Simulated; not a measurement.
# V3Sb4: one candidate of a structure search, part 2 of 4

Where does this trial cell of V3Sb4 go when cell and atoms are let free?

DFT PBE, scalar-relativistic, plane waves, PAW. The steps go on from the part before.

### 3 Coarse relaxation

input.yaml reads:

```yaml
crystal:
  lattice:
    - [0.0, 5.26644881, 5.26644881]
    - [5.26644881, 0.0, 5.26644881]
    - [5.26644881, 5.26644881, 0.0]
  atoms:
    - { symbol: V, position: [0.0, 0.0, 0.0], spin: 2.0 }
    - { symbol: V, position: [0.25, 0.25, 0.25], spin: 2.0 }
    - { symbol: V, position: [0.625, 0.625, 0.625], spin: 2.0 }
    - { symbol: V, position: [0.125, 0.625, 0.625], spin: 2.0 }
    - { symbol: V, position: [0.625, 0.625, 0.125], spin: 2.0 }
    - { symbol: V, position: [0.625, 0.125, 0.625], spin: 2.0 }
    - { symbol: Sb, position: [0.38600001, 0.38600001, 0.38600001] }
    - { symbol: Sb, position: [0.40800002, 0.86399999, 0.86399999] }
    - { symbol: Sb, position: [0.38600001, 0.38600001, 0.84199998] }
    - { symbol: Sb, position: [0.86399999, 0.40800002, 0.86399999] }
    - { symbol: Sb, position: [0.84199998, 0.38600001, 0.38600001] }
    - { symbol: Sb, position: [0.86399999, 0.86399999, 0.86399999] }
    - { symbol: Sb, position: [0.38600001, 0.84199998, 0.38600001] }
    - { symbol: Sb, position: [0.86399999, 0.86399999, 0.40800002] }
basis:
  ecutwfc: 420
kpoints:
  mp_grid: { grid: [4, 4, 4] }
hamiltonian:
  xc: pbe
scf:
  occupations: { method: gaussian, width: 0.1 }
  lower_state_search: "off"
output:
  forces: true
  stress: true
  eigenvalues: true
  populations: true
magnetization:
  spin_polarized: true
relax:
  adjacent_minimum: "off"
  f_tol: 0.04
  max_steps: 70
  cell: { stress_tol: 0.4 }
```

Command:

```sh
dft run input.yaml --threads 1 --pin off --max-ram 2560MiB --backend cpu --events-out ev --progress --plain --runs-dir out
```

What it wrote:

```text
Warning: RAYON_NUM_THREADS=1 ignored (pool sized by the plan → 1); use --threads N
Engine: dft, x86_64-unknown-linux-gnu
Pseudopotentials: kind: paw
Pseudopotential: V, paw, valence charge 13, recommended cutoff 420 eV (normal), V.paw
Pseudopotential: Sb, paw, valence charge 15, recommended cutoff 420 eV (normal), Sb.paw
Functional definition: PBE
  parameter kappa = 0.804
  parameter beta = 0.06672455060314922
  exchange = pbe_x(kappa = kappa, mu = beta*pi^2/3)
  correlation = pbe_c(beta = beta)
Crystal: 14 atoms, lattice volume = 292.135 Å³
Basis set: ecut = 420 eV, 5769 PW (Γ), exchange–correlation on 100×100×100 points (8 copies of the dense FFT grid, shifted against one another)
Bands: 126, of which v1, the nominal top of the filled ones, is band 99 counted from 1 (98 counted from 0)
Symmetry: 48 space group operations
Space group: Fd-3m (ITA 227), of the structure as read, at distance tolerance 6.6e-5 Å
Magnetic group: BNS 227.128 (UNI 1630), of the structure as read, at distance tolerance 6.6e-5 Å
k-points: 8 of 64
Non-local potential: V, projectors of the file, l = 0: 3, l = 1: 2, l = 2: 3, l = 3: 1
Non-local potential: Sb, projectors of the file, l = 0: 2, l = 1: 2, l = 2: 2, l = 3: 2
PAW form: soft (Blöchl's): semilocal exchange-correlation on the pseudo side does not see the compensation charge
PAW one-centre angular grid: V, 590 points (default); XC on 64 Gauss nodes
PAW one-centre angular grid: Sb, 590 points (default); XC on 64 Gauss nodes
Initial density: superposition of atomic densities (chi_scale 0.1, normalization cell)
Starting moments: Σ|m| = 12 μB on 6 of 14 sites
Initial wavefunctions: pseudopotential atomic-orbital guess
Functional: x = pbe(κ = 0.804, μ = 0.2195149727645171), c = pbe(β = 0.06672455060314922)
SCF iter   1: F=—  HF=-69341.857757 eV  |F-HF|=—  |Δ(HF+E_count)|=         —  Δρ=5.01e-2 (↑3.91e-2 ↓5.01e-2)  dr2=4.31e1  dr2_m=7.37e-1  M=10.797 μB ∫|m|=12.216 μB  β_m=0.30  ethr=3.10e-3  ⟨swp⟩=6.3  Hψ=7378  notcnv=0  defer=3
preconditioner: auto → Kerker (q_TF=auto, 2.557 Å⁻¹)  [metal: Δε(μ)=0.005 eV  Ē_g=5.968 eV  σ=0.100 eV  W_gap=0.03  n_scr=64 (ndim 8)  ℏωp=18.2 eV  f_vac=0.000  D(μ)=16.39/eV (n_scr^D=168)]
spin=Collinear: Kerker preconditioning applied to the charge; magnetization (m = ρ↑ − ρ↓) channel mixes plain (no charge-response kernel on spin).
SCF iter   2: F=—  HF=-69340.393648 eV  |F-HF|=—  |Δ(HF+E_count)|=    1.46e0  Δρ=6.95e-2 (↑6.95e-2 ↓2.70e-2)  dr2=2.54e1  dr2_m=3.45e0  M=8.341 μB ∫|m|=9.857 μB  β_m=0.30  ethr=3.10e-3  ⟨swp⟩=3.0  Hψ=4024  notcnv=0  defer=225
SCF iter   3: F=—  HF=-69339.951137 eV  |F-HF|=—  |Δ(HF+E_count)|=   4.43e-1  Δρ=3.62e-2 (↑3.62e-2 ↓2.23e-2)  dr2=1.76e1  dr2_m=8.77e-1  M=8.920 μB ∫|m|=10.419 μB  β_m=0.30  ethr=3.10e-3  ⟨swp⟩=2.9  Hψ=3804  notcnv=0  defer=215
SCF iter   4: F=—  HF=-69339.455601 eV  |F-HF|=—  |Δ(HF+E_count)|=   4.96e-1  Δρ=1.78e-2 (↑1.78e-2 ↓1.49e-2)  dr2=1.90e0  dr2_m=4.82e-1  M=8.808 μB ∫|m|=10.390 μB  β_m=0.30  ethr=3.10e-3  ⟨swp⟩=2.4  Hψ=2819  notcnv=0  defer=204
SCF iter   5: F=—  HF=-69339.165681 eV  |F-HF|=—  |Δ(HF+E_count)|=   2.90e-1  Δρ=1.24e-2 (↑9.53e-3 ↓1.24e-2)  dr2=1.50e-1  dr2_m=2.98e-1  M=8.682 μB ∫|m|=10.232 μB  β_m=0.30  ethr=9.61e-4  ⟨swp⟩=2.8  Hψ=4089  notcnv=0  defer=206
SCF iter   6: F=—  HF=-69339.214781 eV  |F-HF|=—  |Δ(HF+E_count)|=   4.91e-2  Δρ=1.20e-2 (↑1.20e-2 ↓8.11e-3)  dr2=1.73e-1  dr2_m=2.56e-1  M=8.571 μB ∫|m|=10.077 μB  β_m=0.30  ethr=7.60e-5  ⟨swp⟩=2.6  Hψ=3676  notcnv=0  defer=209
SCF iter   7: F=—  HF=-69339.258051 eV  |F-HF|=—  |Δ(HF+E_count)|=   4.33e-2  Δρ=8.11e-3 (↑4.60e-3 ↓8.11e-3)  dr2=1.74e-1  dr2_m=9.76e-2  M=8.638 μB ∫|m|=10.180 μB  β_m=0.30  ethr=7.60e-5  ⟨swp⟩=2.1  Hψ=2613  notcnv=0  defer=209
SCF iter   8: F=—  HF=-69339.279357 eV  |F-HF|=—  |Δ(HF+E_count)|=   2.13e-2  Δρ=6.55e-3 (↑6.55e-3 ↓5.74e-3)  dr2=7.64e-3  dr2_m=9.97e-2  M=8.572 μB ∫|m|=10.097 μB  β_m=0.30  ethr=7.60e-5  ⟨swp⟩=1.4  Hψ=1922  notcnv=0  defer=209
SCF iter   9: F=—  HF=-69339.300895 eV  |F-HF|=—  |Δ(HF+E_count)|=   2.15e-2  Δρ=4.95e-3 (↑4.55e-3 ↓4.95e-3)  dr2=1.93e-3  dr2_m=5.99e-2  M=8.565 μB ∫|m|=10.084 μB  β_m=0.30  ethr=3.86e-6  ⟨swp⟩=2.0  Hψ=3414  notcnv=0  defer=209
SCF iter  10: F=—  HF=-69339.314607 eV  |F-HF|=—  |Δ(HF+E_count)|=   1.37e-2  Δρ=4.79e-3 (↑4.79e-3 ↓3.77e-3)  dr2=6.68e-3  dr2_m=4.88e-2  M=8.539 μB ∫|m|=10.042 μB  β_m=0.30  ethr=9.74e-7  ⟨swp⟩=2.1  Hψ=3329  notcnv=0  defer=209
SCF iter  11: F=—  HF=-69339.324392 eV  |F-HF|=—  |Δ(HF+E_count)|=   9.78e-3  Δρ=3.35e-3 (↑3.35e-3 ↓3.35e-3)  dr2=3.59e-4  dr2_m=2.99e-2  M=8.532 μB ∫|m|=10.021 μB  β_m=0.30  ethr=9.74e-7  ⟨swp⟩=2.1  Hψ=3430  notcnv=0  defer=208
SCF iter  12: F=—  HF=-69339.331357 eV  |F-HF|=—  |Δ(HF+E_count)|=   6.97e-3  Δρ=3.79e-3 (↑3.79e-3 ↓2.56e-3)  dr2=1.01e-2  dr2_m=2.68e-2  M=8.518 μB ∫|m|=9.996 μB  β_m=0.30  ethr=1.81e-7  ⟨swp⟩=2.1  Hψ=3463  notcnv=0  defer=208
SCF iter  13: F=—  HF=-69339.336015 eV  |F-HF|=—  |Δ(HF+E_count)|=   4.66e-3  Δρ=2.45e-3 (↑2.28e-3 ↓2.45e-3)  dr2=2.11e-4  dr2_m=1.49e-2  M=8.517 μB ∫|m|=9.983 μB  β_m=0.30  ethr=1.81e-7  ⟨swp⟩=2.1  Hψ=3440  notcnv=0  defer=208
SCF iter  14: F=—  HF=-69339.339428 eV  |F-HF|=—  |Δ(HF+E_count)|=   3.41e-3  Δρ=2.32e-3 (↑2.32e-3 ↓1.99e-3)  dr2=8.13e-4  dr2_m=1.24e-2  M=8.509 μB ∫|m|=9.963 μB  β_m=0.30  ethr=1.07e-7  ⟨swp⟩=2.0  Hψ=3386  notcnv=0  defer=208
Mixer restart at iter 14: flushing history
spin-set hold released at iteration 14 (site moments contracting): the magnetisation degrees of freedom join the quasi-Newton model from the next iteration; the mixer history was flushed
SCF iter  15: F=—  HF=-69339.341975 eV  |F-HF|=—  |Δ(HF+E_count)|=   2.55e-3  Δρ=1.77e-3 (↑1.75e-3 ↓1.77e-3)  dr2=4.55e-5  dr2_m=8.27e-3  M=8.505 μB ∫|m|=9.948 μB  β_m=0.62  ethr=1.07e-7  ⟨swp⟩=2.0  Hψ=3398  notcnv=0  defer=208
SCF iter  16: F=—  HF=-69339.353096 eV  |F-HF|=—  |Δ(HF+E_count)|=   1.11e-2  Δρ=4.52e-3 (↑4.52e-3 ↓4.15e-4)  dr2=1.36e-1  dr2_m=1.16e-2  M=8.475 μB ∫|m|=9.876 μB  β_m=0.21  ethr=2.30e-8  ⟨swp⟩=3.2  Hψ=4597  notcnv=0  defer=208  recentre
SCF iter  17: F=—  HF=-69339.346950 eV  |F-HF|=—  |Δ(HF+E_count)|=   6.15e-3  Δρ=9.81e-4 (↑9.70e-4 ↓9.81e-4)  dr2=7.00e-5  dr2_m=2.50e-3  M=8.491 μB ∫|m|=9.897 μB  β_m=0.53  ethr=2.30e-8  ⟨swp⟩=3.3  Hψ=5060  notcnv=0  defer=208
SCF iter  18: F=—  HF=-69339.349237 eV  |F-HF|=—  |Δ(HF+E_count)|=   2.29e-3  Δρ=1.31e-4 (↑1.03e-4 ↓1.31e-4)  dr2=2.82e-5  dr2_m=2.63e-5  M=8.471 μB ∫|m|=9.821 μB  β_m=0.76  ethr=2.30e-8  ⟨swp⟩=3.2  Hψ=4072  notcnv=0  defer=209
SCF iter  19: F=—  HF=-69339.349306 eV  |F-HF|=—  |Δ(HF+E_count)|=   6.96e-5  Δρ=8.05e-5 (↑8.05e-5 ↓5.87e-5)  dr2=9.09e-5  dr2_m=2.81e-6  M=8.470 μB ∫|m|=9.811 μB  β_m=0.76  ethr=1.43e-8  ⟨swp⟩=2.1  Hψ=3557  notcnv=0  defer=205
SCF iter  20: F=—  HF=-69339.349309 eV  |F-HF|=—  |Δ(HF+E_count)|=   2.60e-6  Δρ=7.10e-5 (↑7.10e-5 ↓2.03e-5)  dr2=3.34e-5  dr2_m=2.71e-6  M=8.468 μB ∫|m|=9.806 μB  β_m=0.68  ethr=1.43e-8  ⟨swp⟩=2.1  Hψ=2750  notcnv=0  defer=205
SCF iter  21: F=—  HF=-69339.349308 eV  |F-HF|=—  |Δ(HF+E_count)|=   6.11e-7  Δρ=8.45e-6 (↑8.45e-6 ↓7.74e-6)  dr2=3.18e-7  dr2_m=9.70e-8  M=8.468 μB ∫|m|=9.805 μB  β_m=0.84  ethr=1.43e-8  ⟨swp⟩=2.0  Hψ=2163  notcnv=0  defer=205
SCF iter  22: F=—  HF=-69339.349309 eV  |F-HF|=—  |Δ(HF+E_count)|=   1.91e-7  Δρ=6.48e-6 (↑6.48e-6 ↓2.30e-6)  dr2=3.70e-7  dr2_m=1.38e-8  M=8.468 μB ∫|m|=9.805 μB  β_m=0.92  ethr=1.60e-10  ⟨swp⟩=2.1  Hψ=3428  notcnv=0  defer=205
SCF iter  23: F=—  HF=-69339.349309 eV  |F-HF|=—  |Δ(HF+E_count)|=   4.38e-9  Δρ=3.34e-6 (↑3.34e-6 ↓8.58e-7)  dr2=1.09e-7  dr2_m=4.52e-9  M=8.468 μB ∫|m|=9.805 μB  β_m=0.92  ethr=1.60e-10  ⟨swp⟩=2.0  Hψ=1999  notcnv=0  defer=205
SCF iter  24: F=-69339.349309 eV  HF=-69339.349309 eV  |F-HF|=1.81e-8  |Δ(HF+E_count)|=   2.74e-9  Δρ=1.38e-6 (↑1.38e-6 ↓3.62e-7)  dr2=2.01e-8  dr2_m=7.82e-10  M=8.468 μB ∫|m|=9.805 μB  ethr=5.05e-11  ⟨swp⟩=9.6  Hψ=6652  notcnv=0
SCF 1 converged in 24 iterations: F = -69339.349309 eV  dr2 = 2.01e-8
relax step   1: F+E_penalty+E_count = -69339.34930858 eV  Δ(F+E_penalty+E_count) = +0.000e0 eV  max|allowed force component| = 9.357e-1 eV/Å  Δτ_max = 0.0000 Å  P = +25.000 GPa  Ω = 292.135 Å³  (24 SCF iters, dr2 threshold 1.00e-7 eV, accepted)
[... from here on, the SCF cycles and remarks between the steps are left out ...]
relax step   2: F+E_penalty+E_count = -69343.82698651 eV  Δ(F+E_penalty+E_count) = -4.478e0 eV  max|allowed force component| = 3.663e-2 eV/Å  Δτ_max = 0.0588 Å  P = +6.546 GPa  Ω = 337.081 Å³  energy of the carried Pulay correction = -1.530e-2 eV  (13 SCF iters, dr2 threshold 1.40e-6 eV, accepted)
relax step   3: F+E_penalty+E_count = -69344.31376399 eV  Δ(F+E_penalty+E_count) = -4.868e-1 eV  max|allowed force component| = 4.689e-2 eV/Å  Δτ_max = 0.0031 Å  P = +1.816 GPa  Ω = 356.432 Å³  energy of the carried Pulay correction = -2.123e-2 eV  (11 SCF iters, dr2 threshold 1.40e-6 eV, accepted)
relax step   4: F+E_penalty+E_count = -69344.36451234 eV  Δ(F+E_penalty+E_count) = -5.075e-2 eV  max|allowed force component| = 3.735e-2 eV/Å  Δτ_max = 0.0048 Å  P = +0.181 GPa  Ω = 364.596 Å³  energy of the carried Pulay correction = -2.364e-2 eV  (10 SCF iters, dr2 threshold 1.40e-6 eV, accepted)
relax step   5: F+E_penalty+E_count = -69344.41391091 eV  Δ(F+E_penalty+E_count) = -4.940e-2 eV  max|allowed force component| = 3.618e-2 eV/Å  Δτ_max = 0.0000 Å  P = +0.459 GPa  Ω = 364.596 Å³  stress off target by 4.59e-1 GPa  SCF on the basis re-selected at this cell (its energy is not comparable with the rows above)  (9 SCF iters)
relax step   6: F+E_penalty+E_count = -69344.41916600 eV  Δ(F+E_penalty+E_count) = -5.255e-3 eV  max|allowed force component| = 4.367e-3 eV/Å  Δτ_max = 0.0075 Å  P = +0.046 GPa  Ω = 367.235 Å³  energy of the carried Pulay correction = -6.420e-4 eV  (9 SCF iters, dr2 threshold 5.26e-7 eV, accepted)
relax step   7: F+E_penalty+E_count = -69344.41983533 eV  Δ(F+E_penalty+E_count) = -6.693e-4 eV  max|allowed force component| = 4.250e-3 eV/Å  Δτ_max = 0.0000 Å  P = +0.042 GPa  Ω = 367.235 Å³  stress off target by 4.19e-2 GPa  SCF on the basis re-selected at this cell (its energy is not comparable with the rows above)  (6 SCF iters)
basis re-selected at this cell: Δ(F+E_penalty+E_count) = -6.693e-4 eV, ΔP = -0.004 GPa vs the last step (what re-selecting the basis moved, of the pressure what is left beyond the Pulay correction that the steps carried, after the strain that the cell walked since its last selection, with what the two solves' SCF thresholds leave and, on support functions, any second-order correction that the steps lacked; it is no measure of the basis error at this ecutwfc). This SCF's stress stands 4.19e-2 GPa from its target on what of the cell is left free (relax.cell.stress_tol is 4.00e-1 GPa) and its largest allowed force component is 4.25e-3 eV/Å (relax.f_tol is 4.00e-2 eV/Å): within both
SCF converged after 6 iterations
Magnetization: 8.7017 μB (103.3508 up, 94.6492 down)
Absolute magnetization: 11.6067 μB (∫|ρ↑−ρ↓|, with the PAW one-centre terms)
Spin contamination: 0.7470 ħ² per cell (⟨S²⟩ above its minimum at these occupations)
Per-site moments (μB) at R_I (Å): [(1.8962174975775263, 1.082529812250748), (1.8962174975775274, 1.0825298122507494), (1.2794636696981165, 1.1347557804802877), (1.2794636696981168, 1.1347557804802875), (1.2794636696981176, 1.1347557804802872), (1.279463669698117, 1.1347557804802875), (-0.09538048625087388, 1.0825298122507496), (-0.09538048625087334, 1.0825298122507494), (-0.09538048625087374, 1.0825298122507494), (-0.09538048625087367, 1.0825298122507494), (-0.09538048625087399, 1.0825298122507498), (-0.09538048625087307, 1.082529812250748), (-0.09538048625087368, 1.0825298122507498), (-0.09538048625087328, 1.0825298122507487)]
Free energy (F): -69344.419835 eV
Harris-Foulkes:  -69344.419835 eV  (|F-HF|=8.73e-10)
Internal energy: -69344.347469 eV  (E = F + TS)
E sigma→0 (E₀):  -69344.383652 eV
Entropy (-TS):   -0.072366 eV (-5.169 meV/atom)
Fermi energy:    9.403453 eV
--- Per-component energies (eV) ---
  E_band       = -2773.619869
  E_kinetic    = 3661.194832
  E_local      = -21830.063849  (includes V_loc(G=0)·N_el)
  E_nonlocal   = 2654.172169
  E_hartree    = 9832.326493
  E_xc         = -1878.087252
  E_vxc        = -1746.142359  (∫ρ·V_xc dr)
  E_paw        = -43301.196203  (= ΣΔE_a)
  E_vpaw       = -5177.434651  (= ΣTr[D̂ρ^β])
  E_aug_tail   = 0.001575  (compensation charges beyond the density's cutoff)
  E_ewald      = -18482.695233
  E_smearing   = -0.072366  (= −TS)
  E_closure    = -0.000000  (closes the sum)
  Σ components = -69344.419835   (vs F -69344.419835, Δ=0.00e0)
--- Forces (eV/Å), atoms counted from 1 ---
  atom   1  V      0.00000000     0.00000000     0.00000000
  atom   2  V     -0.00000000    -0.00000000    -0.00000000
  atom   3  V      0.00000000     0.00000000     0.00000000
  atom   4  V      0.00000000    -0.00000000    -0.00000000
  atom   5  V      0.00000000     0.00000000     0.00000000
  atom   6  V      0.00000000    -0.00000000     0.00000000
  atom   7  Sb    -0.00425028    -0.00425028    -0.00425028
  atom   8  Sb     0.00425028    -0.00425028    -0.00425028
  atom   9  Sb     0.00425028     0.00425028    -0.00425028
  atom  10  Sb    -0.00425028     0.00425028    -0.00425028
  atom  11  Sb    -0.00425028     0.00425028     0.00425028
  atom  12  Sb     0.00425028     0.00425028     0.00425028
  atom  13  Sb     0.00425028    -0.00425028     0.00425028
  atom  14  Sb    -0.00425028    -0.00425028     0.00425028
  max |Σ_I F_I| component: 1.65e-17 eV/Å
--- Stress (GPa, compression-positive) ---
        0.041924      -0.000000      -0.000000
        0.000000       0.041924       0.000000
        0.000000      -0.000000       0.041924
  P = ⅓ Tr σ = 0.0419 GPa (0.419 kbar)
--- Band table (eV; the first three rows and the last of 16) ---
  k-point 0 ↑: bands = ["-55.4018", "-55.4014", "-55.4014", "-55.4014", "-55.3438", "-55.3438", "-29.2760", "-29.2686", "-29.2686", "-29.2686", "-29.2591", "-29.2591", "-29.2578", "-29.2578", "-29.2578", "-29.2560", "-29.2560", "-29.2560", "-29.2336", "-29.2336", "-29.2336", "-29.2334", "-29.2334", "-29.2334", "-18.8831", "-18.8831", "-18.8829", "-18.8829", "-18.8829", "-18.8784", "-18.8784", "-18.8784", "-18.8747", "-18.8747", "-18.8747", "-18.8732", "-18.8732", "-18.8732", "-18.8698", "-18.8698", "-18.8535", "-18.8532", "-18.8532", "-18.8487", "-18.8487", "-18.8487", "-18.8483", "-18.8483", "-18.8458", "-18.8455", "-18.8455", "-18.8455", "-18.8345", "-18.8345", "-18.8345", "-18.8339", "-18.8339", "-18.8339", "-18.8336", "-18.8336", "-18.8336", "-18.8311", "-18.8311", "-18.8311", "-1.1458", "0.5361", "0.8254", "0.8254", "0.8254", "1.0509", "1.0509", "1.0509", "4.5357", "5.1166", "5.1166", "5.1166", "5.4273", "5.9157", "5.9157", "7.4935", "7.4935", "7.5321", "7.5321", "7.5321", "7.9240", "7.9240", "7.9240", "8.0140", "8.0140", "8.0140", "8.4717", "8.4717", "8.6126", "8.8919", "8.8919", "8.8919", "9.0508", "9.0508", "9.1747", "9.1747", "9.1747", "9.2563", "9.2563", "9.3641", "9.3641", "9.3641", "9.5190", "9.5190", "9.5190", "9.5502", "9.5502", "9.5502", "9.6317", "9.6317", "9.6317", "12.1965", "12.1965", "12.1965", "12.9213", "12.9213", "12.9213", "13.0562", "13.0562", "13.0562", "13.5010", "13.5010"]
[... 3 lines left out ...]
--- Relaxed structure (5 steps of the walk, 5 accepted, 2 SCFs on fresh bases) ---
  F+E_penalty+E_count = -69344.41983533 eV   max|allowed force component| = 4.250e-3 eV/Å   (the final SCF, on the basis selected at the relaxed cell)
  cell:  # Å, volume = 367.2355 Å³
    - [3.948913699895581e-33, 5.683792350887302, 5.683792350887302]
    - [5.683792350887302, 4.178204692572885e-33, 5.683792350887302]
    - [5.683792350887302, 5.683792350887302, 1.2483661480594195e-33]
  atoms:
    - { symbol: V, position: [6.01433588016605e-19, 1.7204823911477513e-19, -5.690826370719469e-19] }
    - { symbol: V, position: [0.24999999999999997, 0.24999999999999997, 0.24999999999999997] }
    - { symbol: V, position: [0.625, 0.625, 0.625] }
    - { symbol: V, position: [0.125, 0.625, 0.625] }
    - { symbol: V, position: [0.625, 0.625, 0.125] }
    - { symbol: V, position: [0.625, 0.125, 0.625] }
    - { symbol: Sb, position: [0.3832867830884386, 0.3832867830884386, 0.3832867830884386] }
    - { symbol: Sb, position: [0.3998603492653159, 0.8667132169115614, 0.8667132169115613] }
    - { symbol: Sb, position: [0.3832867830884386, 0.3832867830884386, 0.8501396507346839] }
    - { symbol: Sb, position: [0.8667132169115614, 0.3998603492653159, 0.8667132169115613] }
    - { symbol: Sb, position: [0.8501396507346839, 0.3832867830884386, 0.38328678308843855] }
    - { symbol: Sb, position: [0.8667132169115614, 0.8667132169115614, 0.8667132169115614] }
    - { symbol: Sb, position: [0.3832867830884386, 0.8501396507346839, 0.38328678308843855] }
    - { symbol: Sb, position: [0.8667132169115614, 0.8667132169115614, 0.3998603492653159] }
--- Löwdin populations: 14 sites ---
  site symbol       q [e]    m [muB]
     0      V     12.4299     2.3413
     1      V     12.4299     2.3413
     2      V     12.4927     1.5384
     3      V     12.4927     1.5384
     4      V     12.4927     1.5384
     5      V     12.4927     1.5384
     6     Sb     15.3015    -0.2842
     7     Sb     15.3015    -0.2842
     8     Sb     15.3015    -0.2842
     9     Sb     15.3015    -0.2842
    10     Sb     15.3015    -0.2842
    11     Sb     15.3015    -0.2842
    12     Sb     15.3015    -0.2842
    13     Sb     15.3015    -0.2842
  spilling = 0.003824 (of n_electrons = 198.000000)
```

It took 3.3 min on 1 thread of Intel Xeon 6975P-C (Granite Rapids), shared host; peak memory 1.1 GiB.

Relaxation path:

```csv
step,E - E(step 1) (eV/cell),largest force component (eV/Å),pressure (GPa),volume (Å³)
1,0.0000,0.9357,25.00,292.14
2,-4.4777,0.0366,6.55,337.08
3,-4.9645,0.0469,1.82,356.43
4,-5.0152,0.0373,0.18,364.60
5,-5.0646,0.0362,0.46,364.60
6,-5.0699,0.0044,0.05,367.24
7,-5.0705,0.0043,0.04,367.24
```

Step 1 is the start. Steps 5, 7 each repeat the geometry before them on a plane-wave basis chosen anew, so the energy can jump there without any move.

|  | before | after | change |
| --- | --- | --- | --- |
| a (Å) | 7.448 | 8.038 | +7.9 % |
| b (Å) | 7.448 | 8.038 | +7.9 % |
| c (Å) | 7.448 | 8.038 | +7.9 % |
| volume (Å³/atom) | 20.87 | 26.23 | +25.7 % |
| shortest distance (Å) | 2.481 | 2.624 | +5.8 % |
| space group (0.01 Å) | Fd-3m | Fd-3m | same |

The run keeps the 48 symmetry operations of the start, so it could not have lowered the symmetry.

Site by site:

| atom | moment in the atom's sphere (μB) | Löwdin electrons |
| --- | --- | --- |
| V1 | 1.90 | 12.43 |
| V2 | 1.90 | 12.43 |
| V3 | 1.28 | 12.49 |
| V4 | 1.28 | 12.49 |
| V5 | 1.28 | 12.49 |
| V6 | 1.28 | 12.49 |
| Sb7 | -0.10 | 15.30 |
| Sb8 | -0.10 | 15.30 |
| Sb9 | -0.10 | 15.30 |
| Sb10 | -0.10 | 15.30 |
| Sb11 | -0.10 | 15.30 |
| Sb12 | -0.10 | 15.30 |
| Sb13 | -0.10 | 15.30 |
| Sb14 | -0.10 | 15.30 |

The Löwdin counts miss 0.76 of the 198 electrons, which the atomic orbitals do not span, so they are no charges.

[end of part 2 of 4]
